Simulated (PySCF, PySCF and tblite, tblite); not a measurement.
# C₄H₇Br: conformers and averaged spectra, part 3 of 3

PySCF and tblite. Atoms count from 0. Earlier steps stand in the parts before.

## Step 19: Couplings, conformer 1: B3LYP/pcSseg-1+pcJ-1

The job: settings as JSON, then the geometry in Å.

```
{"job": {"xc": "B3LYP", "basis": {"default": "pcSseg-1", "H": "pcJ-1"}, "nuclei": ["H", "F", "P", "Si", "B"], "kind": "j"}, "charge": 0, "multiplicity": 1}
C      2.023254     0.083634     0.237322
C      0.903463    -0.445900    -0.255858
C     -0.358732     0.315909    -0.524473
C     -1.484281    -0.169234     0.372633
Br    -3.151431     0.768191     0.019108
H      2.912910    -0.525433     0.416706
H      2.094040     1.150616     0.472029
H      0.875996    -1.520699    -0.476355
H     -0.662364     0.186620    -1.577122
H     -0.197431     1.393291    -0.365523
H     -1.698463    -1.235793     0.222713
H     -1.255763    -0.001889     1.432791
```

What it wrote:

```text
coarse grid: 45360 points
cycle   1  E = -2730.4915835171  dE = -9.024e-01  |g| = 7.730e-01  |ddm| = 2.767e+00
cycle   2  E = -2730.4925094928  dE = -9.260e-04  |g| = 4.913e-01  |ddm| = 5.866e-01
cycle   3  E = -2730.5250782407  dE = -3.257e-02  |g| = 1.388e-01  |ddm| = 4.278e-01
cycle   4  E = -2730.5297224148  dE = -4.644e-03  |g| = 2.428e-02  |ddm| = 1.508e-01
cycle   5  E = -2730.5298441992  dE = -1.218e-04  |g| = 1.123e-02  |ddm| = 2.844e-02
cycle   6  E = -2730.5298757325  dE = -3.153e-05  |g| = 1.423e-03  |ddm| = 8.728e-03
cycle   7  E = -2730.5298759827  dE = -2.502e-07  |g| = 1.068e-03  |ddm| = 2.262e-03
final grid: 95512 points
cycle   8  E = -2730.5298644708  dE =  6.302e-07  |g| = 1.890e-03  |ddm| = 2.739e-03
cycle   9  E = -2730.5298622639  dE =  2.207e-06  |g| = 3.455e-03  |ddm| = 4.572e-03
cycle  10  E = -2730.5298654061  dE = -3.142e-06  |g| = 2.247e-04  |ddm| = 2.956e-03
cycle  11  E = -2730.5298654188  dE = -1.275e-08  |g| = 1.573e-05  |ddm| = 1.645e-04
cycle  12  E = -2730.5298654189  dE = -5.275e-11  |g| = 2.039e-06  |ddm| = 1.487e-05
converged SCF energy = -2730.5298654189

Indirect spin-spin couplings (Hz)
  i      j    bonds     total        FC       PSO       DSO        SD
  5 H    6 H    2      1.913     2.031     3.324    -3.442         -
  5 H    7 H    3     11.271    11.689     0.147    -0.564         -
  5 H    8 H    4     -2.318    -2.137     1.309    -1.490         -
  5 H    9 H    4     -0.371    -0.133     1.270    -1.508         -
  5 H   11 H    5      0.184     0.154     0.522    -0.491         -
  6 H    7 H    3     17.621    18.479     2.314    -3.172         -
  6 H    8 H    4     -2.797    -2.694     0.957    -1.060         -
  6 H    9 H    4     -0.238    -0.584    -1.372     1.718         -
  6 H   11 H    5      0.311     0.127    -0.130     0.314         -
  7 H    8 H    3      4.872     4.728     0.435    -0.291         -
  7 H    9 H    3     12.454    12.721     2.357    -2.624         -
  7 H   10 H    4      0.240    -0.255    -0.890     1.385         -
  8 H    9 H    2    -13.888   -14.332     1.898    -1.454         -
  8 H   10 H    3      5.293     4.864     0.314     0.115         -
  8 H   11 H    3     15.334    15.439     2.318    -2.423         -
  9 H   10 H    3     15.379    15.490     2.295    -2.406         -
  9 H   11 H    3      5.973     5.548     0.227     0.198         -
 10 H   11 H    2    -10.890   -11.683     2.074    -1.280         -
```

It took 16 s on 1 thread of Intel Xeon 6975P-C, shared host; peak memory 0.82 GiB.

This run: HOMO -7.43 eV, LUMO -0.62 eV; dipole 1.90 D.

## Step 20: Couplings, conformer 2: B3LYP/pcSseg-1+pcJ-1

The job: settings as JSON, then the geometry in Å.

```
{"job": {"xc": "B3LYP", "basis": {"default": "pcSseg-1", "H": "pcJ-1"}, "nuclei": ["H", "F", "P", "Si", "B"], "kind": "j"}, "charge": 0, "multiplicity": 1}
C      1.952598    -0.273247    -0.354988
C      0.855287     0.466809    -0.203920
C     -0.292599     0.126028     0.692279
C     -1.628111     0.023963    -0.021568
Br    -1.683501    -1.442806    -1.298299
H      2.758116     0.030631    -1.028115
H      2.083319    -1.215374     0.186812
H      0.757321     1.399149    -0.775558
H     -0.409152     0.920895     1.453872
H     -0.089067    -0.808730     1.238162
H     -2.448762    -0.159581     0.683402
H     -1.854251     0.931577    -0.598107
```

What it wrote:

```text
coarse grid: 45360 points
cycle   1  E = -2730.4882575738  dE = -8.957e-01  |g| = 7.750e-01  |ddm| = 2.745e+00
cycle   2  E = -2730.4893386874  dE = -1.081e-03  |g| = 4.924e-01  |ddm| = 6.460e-01
cycle   3  E = -2730.5239018589  dE = -3.456e-02  |g| = 1.370e-01  |ddm| = 4.400e-01
cycle   4  E = -2730.5284416592  dE = -4.540e-03  |g| = 3.071e-02  |ddm| = 1.341e-01
cycle   5  E = -2730.5285964947  dE = -1.548e-04  |g| = 1.465e-02  |ddm| = 2.819e-02
cycle   6  E = -2730.5286523679  dE = -5.587e-05  |g| = 1.486e-03  |ddm| = 1.264e-02
cycle   7  E = -2730.5286528013  dE = -4.334e-07  |g| = 6.790e-04  |ddm| = 1.890e-03
final grid: 95512 points
cycle   8  E = -2730.5286466484  dE =  7.525e-08  |g| = 9.482e-04  |ddm| = 1.885e-03
cycle   9  E = -2730.5286463213  dE =  3.271e-07  |g| = 1.456e-03  |ddm| = 2.011e-03
cycle  10  E = -2730.5286468751  dE = -5.538e-07  |g| = 1.630e-04  |ddm| = 1.290e-03
cycle  11  E = -2730.5286468805  dE = -5.393e-09  |g| = 2.283e-05  |ddm| = 1.358e-04
cycle  12  E = -2730.5286468806  dE = -1.273e-10  |g| = 6.622e-06  |ddm| = 2.363e-05
converged SCF energy = -2730.5286468806

Indirect spin-spin couplings (Hz)
  i      j    bonds     total        FC       PSO       DSO        SD
  5 H    6 H    2      1.928     1.954     3.292    -3.318         -
  5 H    7 H    3     11.322    11.656     0.106    -0.440         -
  5 H    8 H    4     -2.913    -2.696     1.301    -1.518         -
  5 H    9 H    4     -0.425    -0.207     1.261    -1.479         -
  6 H    7 H    3     17.556    18.334     2.273    -3.051         -
  6 H    8 H    4     -2.992    -2.870     0.884    -1.006         -
  6 H   10 H    5     -0.210    -0.065     0.740    -0.885         -
  7 H    8 H    3      4.418     4.325     0.516    -0.423         -
  7 H    9 H    3     12.486    12.716     2.345    -2.575         -
  7 H   10 H    4     -0.465    -0.399     1.243    -1.309         -
  7 H   11 H    4      0.291    -0.280    -1.013     1.584         -
  8 H    9 H    2    -15.880   -16.152     1.932    -1.661         -
  8 H   10 H    3      4.340     3.968     0.150     0.222         -
  8 H   11 H    3      2.861     2.524     0.412    -0.075         -
  9 H   10 H    3      4.225     3.819     0.250     0.156         -
  9 H   11 H    3     15.326    15.437     2.292    -2.403         -
 10 H   11 H    2    -11.469   -12.258     2.145    -1.355         -
```

Wall time 17 s (1 thread of Intel Xeon 6975P-C, shared host); peak memory 0.82 GiB.

In short: HOMO -7.26 eV, LUMO -0.20 eV; dipole 1.97 D.

## Step 21: Couplings, conformer 3: B3LYP/pcSseg-1+pcJ-1

The job: settings as JSON, then the geometry in Å.

```
{"job": {"xc": "B3LYP", "basis": {"default": "pcSseg-1", "H": "pcJ-1"}, "nuclei": ["H", "F", "P", "Si", "B"], "kind": "j"}, "charge": 0, "multiplicity": 1}
C      1.966721    -0.382224     0.345597
C      0.729688     0.011611     0.648530
C     -0.233620     0.619786    -0.321986
C     -1.510508    -0.177955    -0.518007
Br    -2.592745    -0.281529     1.100685
H      2.625391    -0.822091     1.098809
H      2.371013    -0.276086    -0.666379
H      0.359915    -0.113632     1.672759
H      0.246311     0.717256    -1.311328
H     -0.501616     1.640025     0.003846
H     -2.159089     0.280838    -1.274754
H     -1.300262    -1.216684    -0.803799
```

What it wrote:

```text
coarse grid: 45360 points
cycle   1  E = -2730.4904040654  dE = -9.010e-01  |g| = 7.737e-01  |ddm| = 2.747e+00
cycle   2  E = -2730.4923148204  dE = -1.911e-03  |g| = 4.881e-01  |ddm| = 6.032e-01
cycle   3  E = -2730.5252274778  dE = -3.291e-02  |g| = 1.322e-01  |ddm| = 4.215e-01
cycle   4  E = -2730.5294750950  dE = -4.248e-03  |g| = 2.140e-02  |ddm| = 1.375e-01
cycle   5  E = -2730.5295746048  dE = -9.951e-05  |g| = 6.685e-03  |ddm| = 2.433e-02
cycle   6  E = -2730.5295854434  dE = -1.084e-05  |g| = 1.718e-03  |ddm| = 5.978e-03
cycle   7  E = -2730.5295860342  dE = -5.908e-07  |g| = 6.931e-04  |ddm| = 1.698e-03
final grid: 95512 points
cycle   8  E = -2730.5295360916  dE =  2.128e-07  |g| = 1.197e-03  |ddm| = 2.408e-03
cycle   9  E = -2730.5295351732  dE =  9.184e-07  |g| = 2.208e-03  |ddm| = 2.716e-03
cycle  10  E = -2730.5295364671  dE = -1.294e-06  |g| = 1.611e-04  |ddm| = 1.789e-03
cycle  11  E = -2730.5295364729  dE = -5.818e-09  |g| = 2.039e-05  |ddm| = 1.197e-04
cycle  12  E = -2730.5295364730  dE = -1.069e-10  |g| = 4.209e-06  |ddm| = 2.122e-05
converged SCF energy = -2730.5295364730

Indirect spin-spin couplings (Hz)
  i      j    bonds     total        FC       PSO       DSO        SD
  5 H    6 H    2      2.139     2.230     3.314    -3.404         -
  5 H    7 H    3     11.547    11.808     0.108    -0.369         -
  5 H    8 H    4     -0.374    -0.095     1.288    -1.567         -
  5 H    9 H    4     -2.609    -2.430     1.292    -1.471         -
  5 H   10 H    5      0.167     0.340     1.072    -1.244         -
  5 H   11 H    5      0.256     0.244     0.511    -0.499         -
  6 H    7 H    3     17.972    18.714     2.273    -3.015         -
  6 H    8 H    4     -0.311    -0.583    -1.374     1.646         -
  6 H    9 H    4     -2.915    -2.820     0.869    -0.964         -
  6 H   11 H    5      0.300     0.147    -0.007     0.161         -
  7 H    8 H    3     11.727    11.954     2.340    -2.567         -
  7 H    9 H    3      4.355     4.063     0.450    -0.157         -
  7 H   10 H    4     -0.794    -0.538     1.366    -1.622         -
  8 H    9 H    2    -15.926   -16.198     1.933    -1.662         -
  8 H   10 H    3      3.843     3.480     0.128     0.236         -
  8 H   11 H    3      2.715     2.400     0.403    -0.087         -
  9 H   10 H    3      4.772     4.353     0.260     0.159         -
  9 H   11 H    3     15.463    15.569     2.314    -2.420         -
 10 H   11 H    2    -10.703   -11.467     2.166    -1.402         -
```

It took 20 s on 1 thread of Intel Xeon 6975P-C, shared host; peak memory 0.82 GiB.

In short: HOMO -7.37 eV, LUMO -0.13 eV; dipole 1.86 D.

## Step 22: Couplings, conformer 4: B3LYP/pcSseg-1+pcJ-1

The job: settings as JSON, then the geometry in Å.

```
{"job": {"xc": "B3LYP", "basis": {"default": "pcSseg-1", "H": "pcJ-1"}, "nuclei": ["H", "F", "P", "Si", "B"], "kind": "j"}, "charge": 0, "multiplicity": 1}
C      1.657382     0.693307    -0.020427
C      1.068740    -0.494486    -0.166764
C     -0.398111    -0.764065    -0.314914
C     -1.267507     0.472517    -0.298495
Br    -3.147949     0.024946    -0.495175
H      2.741968     0.774923     0.079026
H      1.094781     1.630181     0.007101
H      1.699899    -1.390964    -0.184593
H     -0.721518    -1.450258     0.487078
H     -0.569150    -1.320318    -1.252947
H     -1.183526     1.021579     0.648700
H     -1.028641     1.154306    -1.125179
```

What it wrote:

```text
coarse grid: 45360 points
cycle   1  E = -2730.4894973486  dE = -8.880e-01  |g| = 7.749e-01  |ddm| = 2.795e+00
cycle   2  E = -2730.4900890424  dE = -5.917e-04  |g| = 4.965e-01  |ddm| = 5.841e-01
cycle   3  E = -2730.5231188674  dE = -3.303e-02  |g| = 1.441e-01  |ddm| = 4.252e-01
cycle   4  E = -2730.5279408871  dE = -4.822e-03  |g| = 3.547e-02  |ddm| = 1.612e-01
cycle   5  E = -2730.5282312673  dE = -2.904e-04  |g| = 1.383e-02  |ddm| = 4.061e-02
cycle   6  E = -2730.5282777981  dE = -4.653e-05  |g| = 1.800e-03  |ddm| = 1.091e-02
cycle   7  E = -2730.5282782853  dE = -4.872e-07  |g| = 1.218e-03  |ddm| = 2.591e-03
final grid: 95512 points
cycle   8  E = -2730.5282817020  dE =  8.262e-07  |g| = 2.177e-03  |ddm| = 2.935e-03
cycle   9  E = -2730.5282787472  dE =  2.955e-06  |g| = 3.992e-03  |ddm| = 5.007e-03
cycle  10  E = -2730.5282829353  dE = -4.188e-06  |g| = 2.085e-04  |ddm| = 3.261e-03
cycle  11  E = -2730.5282829462  dE = -1.088e-08  |g| = 1.631e-05  |ddm| = 1.605e-04
cycle  12  E = -2730.5282829462  dE = -6.776e-11  |g| = 4.231e-06  |ddm| = 2.258e-05
converged SCF energy = -2730.5282829462

Indirect spin-spin couplings (Hz)
  i      j    bonds     total        FC       PSO       DSO        SD
  5 H    6 H    2      0.767     0.810     3.239    -3.282         -
  5 H    7 H    3     12.587    13.008     0.126    -0.547         -
  5 H    8 H    4     -3.232    -3.049     1.285    -1.467         -
  5 H    9 H    4     -3.184    -3.002     1.285    -1.468         -
  6 H    7 H    3     19.078    19.920     2.300    -3.141         -
  6 H    8 H    4     -3.278    -3.157     1.031    -1.152         -
  6 H    9 H    4     -3.246    -3.123     1.043    -1.166         -
  6 H   10 H    5      0.516    -0.133    -1.584     2.232         -
  6 H   11 H    5      0.522    -0.121    -1.559     2.201         -
  7 H    8 H    3      4.757     4.630     0.389    -0.262         -
  7 H    9 H    3      4.859     4.729     0.374    -0.244         -
  7 H   10 H    4     -0.604    -0.536     1.265    -1.333         -
  7 H   11 H    4     -0.601    -0.535     1.259    -1.325         -
  8 H    9 H    2    -21.646   -22.171     1.828    -1.304         -
  8 H   10 H    3      5.183     4.777     0.255     0.152         -
  8 H   11 H    3     14.814    14.922     2.301    -2.409         -
  9 H   10 H    3     14.866    14.975     2.300    -2.408         -
  9 H   11 H    3      5.172     4.765     0.257     0.149         -
 10 H   11 H    2    -10.700   -11.527     2.014    -1.187         -
```

Run time: 15 s. Hardware: 1 thread of Intel Xeon 6975P-C, shared host; peak memory 0.82 GiB.

Key values: HOMO -7.42 eV, LUMO -0.12 eV; dipole 1.74 D.

## Step 23: The ensemble: properties at PBE0/pcSseg-1

The job: settings as JSON, then the geometry in Å.

```
{"job": {"study": "conf", "smiles": "C=CCCBr", "search": {"seed": 6477, "n_embed": 90, "ff_keep": 18, "window": 4.0, "nmax": 7, "temps": [150, 200, 250, 298.15, 400], "t_ref": 298.15, "order": 0.001, "geom": true}, "level": {"nmr": {"xc": "PBE0", "basis": "pcSseg-1"}, "sp": {"xc": "PBE0", "basis": "def2-TZVP"}, "j": {"xc": "B3LYP", "basis": {"default": "pcSseg-1", "H": "pcJ-1"}, "nuclei": ["H", "F", "P", "Si", "B"], "top": 4}}, "kind": "conf"}, "charge": 0, "multiplicity": 1}
C      2.023254     0.083634     0.237322
C      0.903463    -0.445900    -0.255858
C     -0.358732     0.315909    -0.524473
C     -1.484281    -0.169234     0.372633
Br    -3.151431     0.768191     0.019108
H      2.912910    -0.525433     0.416706
H      2.094040     1.150616     0.472029
H      0.875996    -1.520699    -0.476355
H     -0.662364     0.186620    -1.577122
H     -0.197431     1.393291    -0.365523
H     -1.698463    -1.235793     0.222713
H     -1.255763    -0.001889     1.432791
```

What it wrote:

```text
conformer  sym    E(xTB)   E(DFT)   G(298.15 K)  weight  dipole/D
    1     C1      0.000    0.000    0.000   0.4002    1.990
    2     C1      0.262    0.403    0.464   0.1829    2.074
    3     C1      0.287    0.120    0.208   0.2818    1.959
    4     Cs      0.580    0.441    0.909   0.0862    1.850
    5     C1      1.231    0.994    1.245   0.0489    2.146

mean shielding (ppm) by class
class atoms           150 K      200 K      250 K   298.15 K      400 K
  0 C  0             58.694     58.809     58.909     58.994     59.143
  1 C  1             39.885     39.885       39.9     39.919      39.96
  2 C  2            142.174    142.385    142.547    142.673    142.877
  3 C  3            142.155     142.19    142.257    142.327    142.463
  4 Br 4           2333.303   2334.905   2335.762   2336.258   2336.828
  5 H  5             25.865      25.86     25.856     25.853     25.848
  6 H  6              25.82     25.825     25.829     25.832     25.835
  7 H  7             25.205     25.201       25.2       25.2       25.2
  8 H  8,9           28.913     28.912      28.91     28.909     28.906
  9 H  10,11         28.066     28.048     28.035     28.026     28.012
```

The search (ETKDG and KDG, MMFF94s, GFN2-xTB) embedded 90 structures, kept 5 distinct ones after the force field and 5 after xTB; 5 were carried on (window 4.0 kcal/mol at the search's own energies). Energies: PBE0/def2-TZVP with D3(BJ).

The conformers at 298 K:

```csv
no.,group,mirror pair,ΔE xTB,ΔE DFT,ΔG,weight (%),μ (D),C0–C1–C2–C3 (°),C1–C2–C3–Br4 (°),"A, B, C (GHz)"
1,C1,yes,0.00,0.00,0.00,40.0,1.99,-115,-179,"18.37, 0.99, 0.98"
2,C1,yes,0.26,0.40,0.46,18.3,2.07,-122,65,"6.21, 1.62, 1.37"
3,C1,yes,0.29,0.12,0.21,28.2,1.96,119,64,"8.99, 1.31, 1.20"
4,Cs,no,0.58,0.44,0.91,8.6,1.85,0,-180,"15.20, 1.09, 1.03"
5,C1,yes,1.23,0.99,1.25,4.9,2.15,0,-72,"6.33, 1.71, 1.46"
```

Energies in kcal/mol. ΔG holds xTB vibrations and rotation, symmetry numbers and mirror pairs.

Weights (%) by temperature:

```
no.  150 K  200 K  250 K  298 K  400 K
  1   52.0   46.3   42.6   40.0   36.2
  3   29.6   29.4   28.8   28.2   27.0
  2   13.0   15.8   17.4   18.3   19.3
  4    4.4    6.2    7.6    8.6   10.3
  5    1.1    2.3    3.7    4.9    7.2
```

Other ways of weighting, at the same temperature:

```csv
scheme,1,3,2,4,5,mean μ (D)
DFT free energy,40,28,18,9,5,1.99
"DFT energy, symmetry counted",36,30,18,9,7,2.00
DFT energy alone,34,27,17,16,6,1.98
"xTB energy, symmetry counted",39,24,25,7,5,2.00
xTB free energy,42,22,25,7,3,2.00
lowest conformer only,100,0,0,0,0,1.99
equal weights,20,20,20,20,20,2.00
conformers found from three starts alone,0,0,100,0,0,2.07
```

Shifts against references run at the same level (¹H TMS 31.27, ⁷⁹Br HBr 2584, ¹³C TMS 184.4 ppm of shielding), by class of atoms, at 298 K:

```csv
atoms,environment,no. 1,no. 3,no. 2,average
C1,alkene CH,144.0,145.5,144.0,144.5
C0,terminal =CH2 carbon,126.5,124.2,128.1,125.4
C3,sp3 CH2 bonded to Br,40.9,45.0,42.8,42.1
C2,allylic sp3 CH2,43.5,41.1,41.2,41.7
H7,hydrogen on an alkene CH,5.85,6.55,5.77,6.07
H6,hydrogen on a terminal =CH2 carbon,5.50,5.38,5.53,5.43
H5,hydrogen on a terminal =CH2 carbon,5.38,5.38,5.52,5.41
"H10, H11",hydrogen on an sp3 CH2 bonded to Br,3.06,3.35,3.34,3.24
"H8, H9",hydrogen on an allylic sp3 CH2,2.36,2.32,2.36,2.36
Br4,bromine bonded to C,273,219,239,248
```

Couplings (Hz, B3LYP/pcSseg-1+pcJ-1; one pair named for each class, the eight largest averages at most for each number of bonds), from conformers that hold 95 % of the weight:

```csv
pair,bonds,no. 1,no. 3,no. 2,average
H8–H9,2,-13.9,-15.9,-15.9,-15.6
H10–H11,2,-10.9,-10.7,-11.5,-10.9
H5–H6,2,1.9,2.1,1.9,1.9
H6–H7,3,17.6,18.0,17.6,17.8
H5–H7,3,11.3,11.6,11.3,11.5
H8–H11,3,15.4,3.7,3.5,9.6
H7–H8,3,8.7,8.0,8.4,8.1
H8–H10,3,5.6,9.7,9.8,7.6
H6–H8,4,-1.5,-1.6,-1.5,-1.7
H5–H8,4,-1.3,-1.5,-1.7,-1.6
```

Effective distances for nuclear Overhauser effects, ⟨r⁻⁶⟩^(−1/6) as a mean over all pairs of two classes, so longer than the nearest pair where a class holds remote atoms (Å): H5···H6 1.86; H5···H7 2.44; H8···H10 2.63; H7···H8 2.70; H6···H8 2.75; H7···H10 3.06; H6···H7 3.09; H6···H10 3.32.

## Step 24: What came out

The summary covers parts 1 to 3.

```
                           quantity                                                value
                         conformers  5; the first in weight is no. 1 (C1), 40 % at 298 K
            root-mean-square dipole                                               1.99 D
averaged ¹³C shifts (PBE0/pcSseg-1)                         144.5, 125.4, 42.1, 41.7 ppm
 averaged ¹H shifts (PBE0/pcSseg-1)                     6.07, 5.43, 5.41, 3.24, 2.36 ppm
```

**Reading.** Conformer 1 leads with 40 % at 298 K, and its share goes from 52 % at 150 K to 36 % at 400 K. Among conformers over 5 %, C0 differs by 8.5 ppm, while the average moves by 0.4 ppm from 150 to 400 K. Spin-orbit coupling is left out, which matters for shifts of atoms bonded to Br. Among vicinal couplings, H8–H11 differs most between the conformers listed (15.4 for no. 1, 3.7 for no. 3, 3.5 for no. 2; average 9.6 Hz). Spin-orbit coupling is left out, which matters at and beside the heavy atoms.
